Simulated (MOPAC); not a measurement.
# C2H4OSe (SMILES C1OC[Se]1): levels of theory compared

We compute a comparison of 5 runs (AM1, MNDO, PM3, PM6, PM7) of C2H4OSe. 

Program for the calculation: MOPAC 23.2.5.

8 further runs of the same task are left out: 3 that didn't finish, 5 set aside as unsound or not needed.

## Step 1: The molecule

C2H4OSe: 8 atoms, total charge 0, spin state singlet. SMILES: `C1OC[Se]1`. The shape comes from GFN2-xTB, which is rough for such elements, and wasn't checked as a minimum.

Bond lengths: C1–O2 1.406 Å, O2–C3 1.406 Å, C1–Se4 1.985 Å, C3–Se4 1.985 Å, C1–H5 1.095 Å, C1–H6 1.095 Å, C3–H7 1.095 Å, C3–H8 1.095 Å. Some angles: C1–O2–C3 102.4°, O2–C1–Se4 95.3°, O2–C3–Se4 95.3°, C1–Se4–C3 67.0°, O2–C1–H5 112.3°, O2–C1–H6 112.2°, Se4–C1–H5 112.7°, Se4–C1–H6 112.9°, O2–C3–H7 112.3°, O2–C3–H8 112.2°.

## Step 2: Energy and gradient at AM1 (run 1)

Input file calc.mop:

```
AM1 DISP GRADIENTS BONDS 1SCF AUX(PRECISION=6) THREADS=1
gradient of C2H4OSe

C -0.488760 1 0.952420 1 -0.238290 1
O 0.491080 1 0.456370 1 0.639640 1
C 0.537160 1 -0.907310 1 0.301480 1
Se -0.883230 1 -0.800800 1 -1.081720 1
H -0.081160 1 1.680700 1 -0.947410 1
H -1.348070 1 1.371220 1 0.295060 1
H 1.507980 1 -1.200430 1 -0.111750 1
H 0.265010 1 -1.552170 1 1.143000 1
```

On the command line:

```
$ mopac calc.mop
```

calc.out:

```text
MOPAC v23.2.5
AM1 CALCULATION RESULTS
[...]
           Empirical Formula: C2 H4 O Se  =     8 atoms
      MOLECULAR POINT GROUP   :   C2v
[...]
     SCF FIELD WAS ACHIEVED
[...]
                              SUM =         -3.23522 KCAL/MOL = FINAL HEAT OF FORMATION
          TOTAL ENERGY            =       -775.77856 EV
          ELECTRONIC ENERGY       =      -2250.76047 EV
          CORE-CORE REPULSION     =       1474.98191 EV
          COSMO AREA              =        104.54 SQUARE ANGSTROMS
          COSMO VOLUME            =         91.47 CUBIC ANGSTROMS
          GRADIENT NORM           =         63.63306          =       22.49768 PER ATOM
          IONIZATION POTENTIAL    =          7.920667 EV
          HOMO LUMO ENERGIES (EV) =         -7.921 -0.734
          NO. OF FILLED LEVELS    =         12
          MOLECULAR WEIGHT        =        123.0130         POINT GROUP:  C2v
[...]
                             CARTESIAN COORDINATES
   1    C       -0.488760000     0.952420000    -0.238290000
   2    O        0.491080000     0.456370000     0.639640000
   3    C        0.537160000    -0.907310000     0.301480000
   4   Se       -0.883230000    -0.800800000    -1.081720000
   5    H       -0.081160000     1.680700000    -0.947410000
   6    H       -1.348070000     1.371220000     0.295060000
   7    H        1.507980000    -1.200430000    -0.111750000
   8    H        0.265010000    -1.552170000     1.143000000
           Empirical Formula: C2 H4 O Se  =     8 atoms
      MOLECULAR POINT GROUP   :   C2v
[...]
              NET ATOMIC CHARGES AND DIPOLE CONTRIBUTIONS
  ATOM NO.   TYPE          CHARGE      No. of ELECS.   s-Pop       p-Pop
    1          C          -0.119297        4.1193     1.28073     2.83856
    2          O          -0.240712        6.2407     1.87771     4.36301
    3          C          -0.119121        4.1191     1.28065     2.83847
    4         Se           0.054071        5.9459     1.96648     3.97945
    5          H           0.105740        0.8943     0.89426
    6          H           0.106853        0.8931     0.89315
    7          H           0.105615        0.8944     0.89439
    8          H           0.106852        0.8931     0.89315
 DIPOLE           X         Y         Z       TOTAL
 POINT-CHG.    -0.657    -0.610    -0.856     1.240
 HYBRID         0.436     0.392     0.522     0.785
 SUM           -0.221    -0.219    -0.334     0.456
[...]
 * JOB ENDED NORMALLY *
[...]
```

Wall time 0.06 s (1 thread of AMD EPYC 7R43 (Zen 3), shared host).

## Step 3: Energy and gradient at MNDO (run 2)

Input file c2h4ose.mop:

```
MNDO 1SCF BONDS DISP GRADIENTS AUX(PRECISION=6) THREADS=1
C2H4OSe

C -0.488760 1 0.952420 1 -0.238290 1
O 0.491080 1 0.456370 1 0.639640 1
C 0.537160 1 -0.907310 1 0.301480 1
Se -0.883230 1 -0.800800 1 -1.081720 1
H -0.081160 1 1.680700 1 -0.947410 1
H -1.348070 1 1.371220 1 0.295060 1
H 1.507980 1 -1.200430 1 -0.111750 1
H 0.265010 1 -1.552170 1 1.143000 1
```

On the command line:

```
$ mopac c2h4ose.mop
```

c2h4ose.out:

```text
MOPAC v23.2.5
MNDO CALCULATION RESULTS
[...]
           Empirical Formula: C2 H4 O Se  =     8 atoms
      MOLECULAR POINT GROUP   :   C2v
[...]
     SCF FIELD WAS ACHIEVED
[...]
                              SUM =        -22.27982 KCAL/MOL = FINAL HEAT OF FORMATION
          TOTAL ENERGY            =       -801.32052 EV
          ELECTRONIC ENERGY       =      -2321.12828 EV
          CORE-CORE REPULSION     =       1519.80776 EV
          COSMO AREA              =        104.54 SQUARE ANGSTROMS
          COSMO VOLUME            =         91.47 CUBIC ANGSTROMS
          GRADIENT NORM           =         30.21490          =       10.68258 PER ATOM
          IONIZATION POTENTIAL    =          9.181464 EV
          HOMO LUMO ENERGIES (EV) =         -9.181 -0.611
          NO. OF FILLED LEVELS    =         12
          MOLECULAR WEIGHT        =        123.0130         POINT GROUP:  C2v
[...]
                             CARTESIAN COORDINATES
   1    C       -0.488760000     0.952420000    -0.238290000
   2    O        0.491080000     0.456370000     0.639640000
   3    C        0.537160000    -0.907310000     0.301480000
   4   Se       -0.883230000    -0.800800000    -1.081720000
   5    H       -0.081160000     1.680700000    -0.947410000
   6    H       -1.348070000     1.371220000     0.295060000
   7    H        1.507980000    -1.200430000    -0.111750000
   8    H        0.265010000    -1.552170000     1.143000000
           Empirical Formula: C2 H4 O Se  =     8 atoms
      MOLECULAR POINT GROUP   :   C2v
[...]
              NET ATOMIC CHARGES AND DIPOLE CONTRIBUTIONS
  ATOM NO.   TYPE          CHARGE      No. of ELECS.   s-Pop       p-Pop
    1          C           0.129468        3.8705     1.25109     2.61944
    2          O          -0.292420        6.2924     1.84204     4.45037
    3          C           0.129668        3.8703     1.25102     2.61931
    4         Se          -0.121346        6.1213     1.97555     4.14580
    5          H           0.038136        0.9619     0.96186
    6          H           0.039237        0.9608     0.96076
    7          H           0.038019        0.9620     0.96198
    8          H           0.039237        0.9608     0.96076
 DIPOLE           X         Y         Z       TOTAL
 POINT-CHG.    -0.088    -0.093    -0.151     0.198
 HYBRID         0.048     0.038     0.042     0.074
 SUM           -0.040    -0.054    -0.110     0.129
[...]
 * JOB ENDED NORMALLY *
[...]
```

Wall time 0.06 s (1 thread of AMD EPYC 7R43 (Zen 3), shared host).

Run 3 isn't shown in full; the table further down has it.

## Step 4: Energy and forces at PM6 (run 4)

Input file calc.mop:

```
PM6 1SCF BONDS GRADIENTS DISP AUX(PRECISION=6) THREADS=1
C2H4OSe, PM6

C     -0.488760 1     0.952420 1    -0.238290 1
O      0.491080 1     0.456370 1     0.639640 1
C      0.537160 1    -0.907310 1     0.301480 1
Se    -0.883230 1    -0.800800 1    -1.081720 1
H     -0.081160 1     1.680700 1    -0.947410 1
H     -1.348070 1     1.371220 1     0.295060 1
H      1.507980 1    -1.200430 1    -0.111750 1
H      0.265010 1    -1.552170 1     1.143000 1
```

On the command line:

```
$ mopac calc.mop
```

calc.out:

```text
MOPAC v23.2.5
PM6 CALCULATION RESULTS
[...]
           Empirical Formula: C2 H4 O Se  =     8 atoms
      MOLECULAR POINT GROUP   :   C2v
[...]
     SCF FIELD WAS ACHIEVED
[...]
                              SUM =         -7.05684 KCAL/MOL = FINAL HEAT OF FORMATION
          TOTAL ENERGY            =       -730.89439 EV
          ELECTRONIC ENERGY       =      -2171.29658 EV
          CORE-CORE REPULSION     =       1440.40219 EV
          COSMO AREA              =        104.54 SQUARE ANGSTROMS
          COSMO VOLUME            =         91.47 CUBIC ANGSTROMS
          GRADIENT NORM           =         86.08897          =       30.43705 PER ATOM
          IONIZATION POTENTIAL    =          8.714815 EV
          HOMO LUMO ENERGIES (EV) =         -8.715 -0.649
          NO. OF FILLED LEVELS    =         12
          MOLECULAR WEIGHT        =        123.0130         POINT GROUP:  C2v
[...]
                             CARTESIAN COORDINATES
   1    C       -0.488760000     0.952420000    -0.238290000
   2    O        0.491080000     0.456370000     0.639640000
   3    C        0.537160000    -0.907310000     0.301480000
   4   Se       -0.883230000    -0.800800000    -1.081720000
   5    H       -0.081160000     1.680700000    -0.947410000
   6    H       -1.348070000     1.371220000     0.295060000
   7    H        1.507980000    -1.200430000    -0.111750000
   8    H        0.265010000    -1.552170000     1.143000000
           Empirical Formula: C2 H4 O Se  =     8 atoms
      MOLECULAR POINT GROUP   :   C2v
[...]
              NET ATOMIC CHARGES AND DIPOLE CONTRIBUTIONS
  ATOM NO.   TYPE          CHARGE      No. of ELECS.   s-Pop       p-Pop
    1          C          -0.097414        4.0974     1.10851     2.98890
    2          O          -0.396543        6.3965     1.83935     4.55719
    3          C          -0.097214        4.0972     1.10845     2.98877
    4         Se          -0.026058        6.0261     1.98985     4.03621
    5          H           0.153953        0.8460     0.84605
    6          H           0.154726        0.8453     0.84527
    7          H           0.153867        0.8461     0.84613
    8          H           0.154683        0.8453     0.84532
 DIPOLE           X         Y         Z       TOTAL
 POINT-CHG.    -0.597    -0.570    -0.827     1.168
 HYBRID         0.256     0.236     0.325     0.476
 SUM           -0.341    -0.334    -0.502     0.692
[...]
 * JOB ENDED NORMALLY *
[...]
```

Wall time 0.06 s (1 thread of AMD EPYC 7R43 (Zen 3), shared host).

## Step 5: Energy and gradient at PM7 (run 5)

Input file job.mop:

```
PM7 1SCF DISP GRADIENTS BONDS AUX(PRECISION=9) THREADS=1
C2H4OSe, PM7

C -0.488760 1 0.952420 1 -0.238290 1
O 0.491080 1 0.456370 1 0.639640 1
C 0.537160 1 -0.907310 1 0.301480 1
Se -0.883230 1 -0.800800 1 -1.081720 1
H -0.081160 1 1.680700 1 -0.947410 1
H -1.348070 1 1.371220 1 0.295060 1
H 1.507980 1 -1.200430 1 -0.111750 1
H 0.265010 1 -1.552170 1 1.143000 1
```

On the command line:

```
$ mopac job.mop
```

job.out:

```text
MOPAC v23.2.5
PM7 CALCULATION RESULTS
[...]
           Empirical Formula: C2 H4 O Se  =     8 atoms
      MOLECULAR POINT GROUP   :   C2v
[...]
     SCF FIELD WAS ACHIEVED
[...]
                              SUM =        -16.93372 KCAL/MOL = FINAL HEAT OF FORMATION
          TOTAL ENERGY            =       -752.90835 EV
          ELECTRONIC ENERGY       =      -2189.23501 EV
          CORE-CORE REPULSION     =       1436.32666 EV
          COSMO AREA              =        104.54 SQUARE ANGSTROMS
          COSMO VOLUME            =         91.47 CUBIC ANGSTROMS
          GRADIENT NORM           =         50.24090          =       17.76284 PER ATOM
          IONIZATION POTENTIAL    =          8.243196 EV
          HOMO LUMO ENERGIES (EV) =         -8.243 -0.609
          NO. OF FILLED LEVELS    =         12
          MOLECULAR WEIGHT        =        123.0130         POINT GROUP:  C2v
[...]
                             CARTESIAN COORDINATES
   1    C       -0.488760000     0.952420000    -0.238290000
   2    O        0.491080000     0.456370000     0.639640000
   3    C        0.537160000    -0.907310000     0.301480000
   4   Se       -0.883230000    -0.800800000    -1.081720000
   5    H       -0.081160000     1.680700000    -0.947410000
   6    H       -1.348070000     1.371220000     0.295060000
   7    H        1.507980000    -1.200430000    -0.111750000
   8    H        0.265010000    -1.552170000     1.143000000
           Empirical Formula: C2 H4 O Se  =     8 atoms
      MOLECULAR POINT GROUP   :   C2v
[...]
              NET ATOMIC CHARGES AND DIPOLE CONTRIBUTIONS
  ATOM NO.   TYPE          CHARGE      No. of ELECS.   s-Pop       p-Pop
    1          C          -0.200096        4.2001     1.10955     3.09055
    2          O          -0.332458        6.3325     1.87807     4.45439
    3          C          -0.199947        4.1999     1.10948     3.09046
    4         Se           0.138092        5.8619     1.96011     3.90180
    5          H           0.148308        0.8517     0.85169
    6          H           0.148945        0.8511     0.85106
    7          H           0.148238        0.8518     0.85176
    8          H           0.148918        0.8511     0.85108
 DIPOLE           X         Y         Z       TOTAL
 POINT-CHG.    -1.175    -1.091    -1.525     2.213
 HYBRID         0.617     0.563     0.766     1.133
 SUM           -0.558    -0.528    -0.759     1.080
[...]
 * JOB ENDED NORMALLY *
[...]
```

It took 0.04 s on 1 thread of AMD EPYC 7R43 (Zen 3), shared host.

## Step 6: Overview of the runs

```
run  level  heat of formation (kcal/mol)  dipole moment (D)  HOMO energy (eV)  LUMO energy (eV)  wall time
  1    AM1                         -3.24               0.46             -7.92             -0.73     0.06 s
  2   MNDO                        -22.28               0.13             -9.18             -0.61     0.06 s
  3    PM3                        -20.60               0.55             -9.32             -1.45     0.06 s
  4    PM6                         -7.06               0.69             -8.71             -0.65     0.06 s
  5    PM7                        -16.93               1.08             -8.24             -0.61     0.04 s
```

## Step 7: Summary of results

| quantity | value |
| --- | --- |
| run 5: total energy | -27.66887 Eh |
| run 5: dipole moment | 1.08 D |
| run 5: HOMO energy | -8.24 eV |
| run 5: LUMO energy | -0.61 eV |
| run 5: HOMO–LUMO gap | 7.63 eV |
| run 5: dispersion energy | -0.38 kJ/mol |
| run 5: heat of formation at this unrelaxed shape | -16.9 kcal/mol |
| run 5: largest force on an atom | 1.421 eV/Å |

The dipole moment (its size) runs from 0.13 D (MNDO) to 1.08 D (PM7). The HOMO–LUMO gap runs from 7.19 eV (AM1) to 8.57 eV (MNDO). Force-field and semi-empirical energies have zeros of their own, so their totals don't compare. All runs together took 0.28 s, the longest 0.06 s.
